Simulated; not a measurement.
# ZrP3: the cost of one run

Computed with an electronic-structure code (DFT PBE, scalar-relativistic, plane waves, PAW, unless a step's input says otherwise).

**1. Starting point**

Symmetry: R-3c, No. 167, trigonal system. Conventional cell: a = 5.885 Å, b = 5.885 Å, c = 14.856 Å, α = 90.00°, β = 90.00°, γ = 120.00°. Around Zr (site symmetry -3) lie 6 P at 2.15 Å. P (site symmetry 2) has 2 Zr at 2.15 Å as nearest neighbours.

Structure file:

```
CELL_PARAMETERS angstrom
2.94266 1.69895 4.95216
-2.94266 1.69895 4.95216
0.00000 -3.39790 4.95216
ATOMIC_POSITIONS crystal
Zr 0.50000 0.50000 0.50000
Zr 0.00000 0.00000 0.00000
P 0.17750 0.32250 0.75000
P 0.75000 0.17750 0.32250
P 0.32250 0.75000 0.17750
P 0.82250 0.67750 0.25000
P 0.25000 0.82250 0.67750
P 0.67750 0.25000 0.82250
```

This is candidate A: AlF3 type (R-3c, No. 167).

(A quick probe on a coarse mesh, which set the mesh and smearing, is not shown.)

**3. Coarse relaxation (candidate A)**

input.yaml

```yaml
crystal:
  lattice:
    - [2.9426644257, 1.6989480982, 4.9521623811]
    - [-2.9426644257, 1.6989480982, 4.9521623811]
    - [0.0, -3.3978961966, 4.9521623811]
  atoms:
    - { symbol: Zr, position: [0.5, 0.5, 0.5] }
    - { symbol: Zr, position: [0.0, 0.0, 0.0] }
    - { symbol: P, position: [0.1775, 0.3225, 0.75] }
    - { symbol: P, position: [0.75, 0.1775, 0.3225] }
    - { symbol: P, position: [0.3225, 0.75, 0.1775] }
    - { symbol: P, position: [0.8225, 0.6775, 0.25] }
    - { symbol: P, position: [0.25, 0.8225, 0.6775] }
    - { symbol: P, position: [0.6775, 0.25, 0.8225] }
basis:
  ecutwfc: 420
kpoints:
  mp_grid: { grid: [6, 6, 6] }
hamiltonian:
  xc: pbe
scf:
  occupations: { method: gaussian, width: 0.1 }
  lower_state_search: "off"
output:
  forces: true
  stress: true
  eigenvalues: true
relax:
  adjacent_minimum: "off"
  f_tol: 0.04
  max_steps: 70
  cell: { stress_tol: 0.4 }
```

Started as:

```
> dft run input.yaml --threads 1 --pin off --max-ram 2560MiB --backend cpu --events-out ev --progress --plain --runs-dir out
```

Q: Estimate wall time and peak memory on 1 thread of Arm Neoverse V1, shared host.

About 6.1 min, with a peak of 0.44 GiB.
